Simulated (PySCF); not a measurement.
# C5H9O2P: a tour of settings, part 3 of 3

PySCF 2.14.0. Atoms count from 0. The steps go on from the part before.

## 5. J couplings: B3LYP/6-31G*

The job: settings as JSON, then the geometry in Å.

```
{"job": {"kind": "j", "xc": "B3LYP", "basis": "6-31G*", "scf": {"conv": 1e-08}}, "charge": 0, "multiplicity": 1}
C      2.082047    -1.164788    -2.292213
C      1.668685    -0.591456    -1.322391
P      1.152188     0.213614     0.181605
O      2.119712     0.118855     1.279312
O      0.920199     1.743786    -0.268619
C     -0.543697    -0.424560     0.490570
C     -1.435535    -0.156146    -0.710356
C     -1.054987     0.230224     1.765407
H      2.431152    -1.655365    -3.154856
H      1.598495     2.273327     0.155218
H     -0.438307    -1.503878     0.646751
H     -2.435215    -0.549992    -0.535191
H     -1.025798    -0.624469    -1.603340
H     -1.508463     0.914504    -0.887675
H     -0.344987     0.073605     2.575731
H     -2.017213    -0.187076     2.056922
H     -1.175274     1.301845     1.613215
```

Method: B3LYP/6-31G* indirect spin-spin coupling, non-relativistic, gas phase.

Log:

```text
final grid: 138736 points
cycle   1  E = -687.4456540368  dE =  1.320e+00  |g| = 1.148e+00  |ddm| = 4.026e+00
cycle   2  E = -686.7556999591  dE =  6.900e-01  |g| = 2.133e+00  |ddm| = 3.209e+00
cycle   3  E = -687.6749737149  dE = -9.193e-01  |g| = 4.156e-01  |ddm| = 2.508e+00
cycle   4  E = -687.7116348566  dE = -3.666e-02  |g| = 1.060e-01  |ddm| = 4.552e-01
cycle   5  E = -687.7131129717  dE = -1.478e-03  |g| = 5.317e-02  |ddm| = 1.216e-01
cycle   6  E = -687.7137295653  dE = -6.166e-04  |g| = 1.789e-02  |ddm| = 5.401e-02
cycle   7  E = -687.7138036451  dE = -7.408e-05  |g| = 5.909e-03  |ddm| = 1.754e-02
cycle   8  E = -687.7138119079  dE = -8.263e-06  |g| = 1.239e-03  |ddm| = 5.281e-03
cycle   9  E = -687.7138122840  dE = -3.761e-07  |g| = 2.532e-04  |ddm| = 1.513e-03
cycle  10  E = -687.7138123005  dE = -1.653e-08  |g| = 7.877e-05  |ddm| = 3.594e-04
cycle  11  E = -687.7138123020  dE = -1.449e-09  |g| = 2.851e-05  |ddm| = 1.061e-04
converged SCF energy = -687.7138123020

Indirect spin-spin couplings (Hz)
  i      j    bonds     total        FC       PSO       DSO        SD
  0 C    1 C    1    156.933   152.228     4.592     0.114         -
  0 C    2 P    2     17.406    14.586     1.724    -0.097     1.193
  0 C    3 O    3     -0.712    -0.715    -0.041     0.044         -
  0 C    4 O    3     -1.682    -1.591    -0.124     0.034         -
  0 C    5 C    3      2.208     2.204     0.042    -0.039         -
  0 C    6 C    4      0.365     0.388    -0.007    -0.016         -
  0 C    7 C    4      0.449     0.472     0.046    -0.069         -
  0 C    8 H    1    230.766   231.966    -1.754     0.555         -
  0 C   11 H    5      0.258     0.352     0.106    -0.199         -
  0 C   12 H    5      0.179     0.242    -0.253     0.191         -
  0 C   15 H    5      0.710     0.794     0.156    -0.240         -
  1 C    2 P    1    130.641   133.841    -4.722     0.393     1.128
  1 C    3 O    2     -1.857    -2.034     0.150     0.027         -
  1 C    4 O    2     -6.082    -6.196     0.123    -0.009         -
  1 C    5 C    2     15.902    15.892    -0.036     0.046         -
  1 C    6 C    3     -0.249    -0.283    -0.018     0.052         -
  1 C    7 C    3      0.771     0.808     0.029    -0.065         -
  1 C    8 H    2     31.491    28.649     3.961    -1.119         -
  1 C    9 H    3     -0.777    -0.571     0.138    -0.344         -
  1 C   10 H    3     -1.601    -1.724    -0.074     0.197         -
  1 C   12 H    4      0.181    -0.147    -0.206     0.534         -
  1 C   15 H    4      2.179     2.295     0.146    -0.262         -
  1 C   16 H    4     -0.295    -0.131     0.102    -0.266         -
  2 P    3 O    1    132.890    98.023    36.105    -0.149    -1.090
  2 P    4 O    1     78.287    69.166    11.668    -0.177    -2.370
  2 P    5 C    1    129.791   130.368    -4.277     0.390     3.309
  2 P    6 C    2     -0.628    -0.231    -0.291     0.086    -0.191
  2 P    7 C    2     -2.339    -2.059    -0.207     0.091    -0.164
  2 P    8 H    3      9.336     9.379     0.322    -0.461     0.096
  2 P    9 H    2     -6.573    -3.643    -2.390    -0.352    -0.188
  2 P   10 H    2     -5.081    -5.233    -0.364     0.328     0.187
  2 P   11 H    3     40.638    40.513     0.455    -0.425     0.095
  2 P   12 H    3      7.806     7.768    -0.080     0.335    -0.216
  2 P   13 H    3      5.715     5.803    -0.184     0.267    -0.172
  2 P   14 H    3      6.490     6.750    -0.467     0.358    -0.151
  2 P   15 H    3     35.661    35.658     0.378    -0.439     0.063
  2 P   16 H    3      5.756     5.929    -0.292     0.263    -0.144
  3 O    5 C    2     -0.772    -1.266     0.462     0.033         -
  3 O    6 C    3      0.082    -0.028     0.046     0.064         -
  3 O    7 C    3     -0.208    -0.278     0.071    -0.000         -
  3 O    8 H    4      0.428     0.275    -0.008     0.161         -
  3 O    9 H    3      0.452     0.153     0.401    -0.101         -
  3 O   10 H    3      0.052     0.011    -0.022     0.063         -
  3 O   11 H    4     -0.225    -0.391    -0.056     0.222         -
  3 O   12 H    4      0.327     0.048     0.040     0.239         -
  3 O   13 H    4      0.273     0.017     0.018     0.238         -
  3 O   14 H    4     -0.173    -0.127     0.149    -0.195         -
  4 O    5 C    2     -5.431    -5.527     0.103    -0.007         -
  4 O    6 C    3     -0.947    -0.934     0.008    -0.021         -
  4 O    7 C    3      0.275     0.240     0.041    -0.006         -
  4 O    8 H    4      0.536     0.450    -0.052     0.138         -
  4 O    9 H    1    -81.614   -70.701   -10.236    -0.676         -
  4 O   10 H    3     -2.788    -3.036    -0.034     0.281         -
  4 O   13 H    4     -0.402    -0.259     0.126    -0.269         -
  4 O   15 H    4      0.166     0.079    -0.061     0.148         -
  5 C    6 C    1     45.016    45.066    -0.303     0.253         -
  5 C    7 C    1     45.848    45.893    -0.297     0.252         -
  5 C    9 H    3      1.289     1.591     0.253    -0.555         -
  5 C   10 H    1    151.936   149.976     0.661     1.299         -
  5 C   11 H    2     -2.304    -2.434     0.126     0.004         -
  5 C   12 H    2     -2.924    -3.053     0.075     0.054         -
  5 C   13 H    2     -3.494    -3.621     0.057     0.071         -
  5 C   14 H    2     -3.022    -3.155     0.076     0.056         -
  5 C   15 H    2     -2.106    -2.232     0.132    -0.006         -
  5 C   16 H    2     -3.216    -3.354     0.075     0.063         -
  6 C    7 C    2     -0.888    -0.778    -0.125     0.015         -
  6 C    8 H    5     -0.341    -0.264     0.054    -0.131         -
  6 C    9 H    4      0.245     0.424     0.301    -0.480         -
  6 C   10 H    2     -3.286    -3.361     0.122    -0.047         -
  6 C   11 H    1    143.559   141.845     0.923     0.791         -
  6 C   12 H    1    142.704   140.984     0.872     0.848         -
  6 C   13 H    1    145.844   144.165     0.811     0.868         -
  6 C   14 H    3      9.151     9.305     0.248    -0.403         -
  6 C   15 H    3      1.858     1.825     0.020     0.013         -
  6 C   16 H    3      2.536     2.470    -0.025     0.091         -
  7 C    8 H    5     -0.253    -0.146     0.128    -0.235         -
  7 C    9 H    4     -0.207    -0.121     0.122    -0.208         -
  7 C   10 H    2     -3.229    -3.312     0.127    -0.044         -
  7 C   11 H    3      2.210     2.169     0.006     0.035         -
  7 C   12 H    3      8.995     9.149     0.245    -0.399         -
  7 C   13 H    3      2.281     2.220    -0.016     0.076         -
  7 C   14 H    1    144.956   143.293     0.833     0.830         -
  7 C   15 H    1    144.322   142.616     0.924     0.782         -
  7 C   16 H    1    144.046   142.335     0.854     0.857         -
  8 H    9 H    5     -0.728    -0.124     0.624    -1.228         -
  8 H   10 H    5     -0.439    -0.124     0.231    -0.545         -
  8 H   11 H    6     -0.422    -0.069     0.391    -0.743         -
  8 H   13 H    6     -0.355     0.006     0.342    -0.703         -
  8 H   14 H    6     -0.457    -0.016     0.447    -0.888         -
  8 H   15 H    6     -0.472    -0.104     0.442    -0.810         -
  8 H   16 H    6     -0.434     0.005     0.476    -0.916         -
  9 H   11 H    5     -0.813    -0.041     1.113    -1.885         -
  9 H   12 H    5     -0.898    -0.059     1.099    -1.938         -
  9 H   13 H    5     -0.389     0.117     1.012    -1.519         -
  9 H   14 H    5     -0.252     0.041     0.169    -0.462         -
  9 H   15 H    5     -0.343     0.295     0.872    -1.511         -
 10 H   11 H    3      4.054     4.178     0.029    -0.153         -
 10 H   12 H    3      2.734     2.715    -0.093     0.112         -
 10 H   13 H    3     12.434    13.381     1.530    -2.477         -
 10 H   14 H    3      2.354     2.367    -0.048     0.035         -
 10 H   15 H    3      4.475     4.570    -0.015    -0.080         -
 10 H   16 H    3     12.209    13.162     1.538    -2.491         -
 11 H   12 H    2    -15.337   -14.406     1.293    -2.224         -
 11 H   13 H    2    -15.024   -14.112     1.255    -2.166         -
 11 H   14 H    4     -0.683    -0.126     0.883    -1.440         -
 11 H   15 H    4      0.257    -0.127    -0.758     1.143         -
 11 H   16 H    4     -0.319    -0.130     0.128    -0.317         -
 12 H   13 H    2    -15.289   -14.501     1.129    -1.917         -
 12 H   14 H    4      2.110     2.749     1.056    -1.695         -
 12 H   15 H    4     -0.752    -0.209     0.855    -1.398         -
 12 H   16 H    4     -0.630    -0.090     0.846    -1.386         -
 13 H   14 H    4     -0.687    -0.147     0.826    -1.366         -
 13 H   15 H    4     -0.406    -0.160     0.234    -0.481         -
 13 H   16 H    4      0.463    -0.177    -1.059     1.700         -
 14 H   15 H    2    -15.409   -14.461     1.313    -2.261         -
 14 H   16 H    2    -15.347   -14.538     1.168    -1.976         -
 15 H   16 H    2    -15.031   -14.121     1.268    -2.178         -
```

Wall time 42 s (1 thread of Arm Neoverse V1, shared host); peak memory 0.8 GiB.

The basis is not made for couplings: without tight functions at the nuclei these values are rough.

In short: J(C0,H8) 230.8 Hz, J(C0,C1) 156.9 Hz, J(C5,H10) 151.9 Hz (means over like pairs).

## 6. Run by run: spin-spin couplings

Couplings (Hz), each a mean over the pairs like the one named, with basis size and wall time:

| run | C0–C1 | C0–H8 | P2–O3 | C1–P2 | C5–H10 | C7–H14 | C6–H11 | functions | time |
| --- | --- | --- | --- | --- | --- | --- | --- | --- | --- |
| LDA/def2-SVPD | 330.5 | 279.7 | 188.5 | 180.0 | 143.8 | 134.9 | 134.4 | 242 | 49 s |
| PW91/pcSseg-0 | 331.4 | 255.4 | 424.5 | 242.8 | 135.8 | 132.8 | 132.7 | 94 | 32 s |
| B3LYP/6-31G* | 156.9 | 230.8 | 132.9 | 130.6 | 151.9 | 144.4 | 144.0 | 134 | 42 s |

## 7. What came out

What follows sums up all 3 parts.

| quantity | value |
| --- | --- |
| largest coupling of the table (LDA/def2-SVPD) | 1J(C,C) C0–C1, 330.5 Hz |
| 13C shifts against TMS (PBE0/pcSseg-1) | 94.3, 83.9, 37.5, 17.5, 13.8 ppm |
| 1H shifts against TMS (PBE0/pcSseg-1, means over atoms taken as alike) | 2.40, 2.22, 1.80, 1.29, 1.28 ppm |
| 31P shifts against H3PO4 (PBE0/pcSseg-1) | 16.2 ppm |
| 17O shifts against H2O (PBE0/pcSseg-1) | 157.1, 106.9 ppm |
| surface potential, least and greatest | -2.08 V and 2.27 V |
| range of J(C0,C1), mean over like pairs | 156.9 to 331.4 Hz |

**Reading.** Single values in the summary come from the first run of each kind that ended normally (LDA/def2-SVPD; PBE0/pcSseg-1), which need not be the best level. In the run at LDA/def2-SVPD, the largest coupling of the table is C0–C1, 330.5 Hz, of which the Fermi-contact term gives 327.0 Hz. Couplings across rotatable bonds belong to this one conformer; where others are populated, the observed values are averages. At PBE0/pcSseg-1: The largest span, 291 ppm, is at C1, where the paramagnetic term is -171 ppm. At PBE0/pcSseg-1, counted by nearest atom on the grid, the HOMO lies on O3 59 %; C5 13 %, the LUMO on C0, C1 about 28 % each; P2 12 %. The coupling C0–C1, as a mean over pairs of its kind, runs from 156.9 Hz (B3LYP/6-31G*) to 331.4 Hz (PW91/pcSseg-0). Couplings from bases without tight functions are rough.
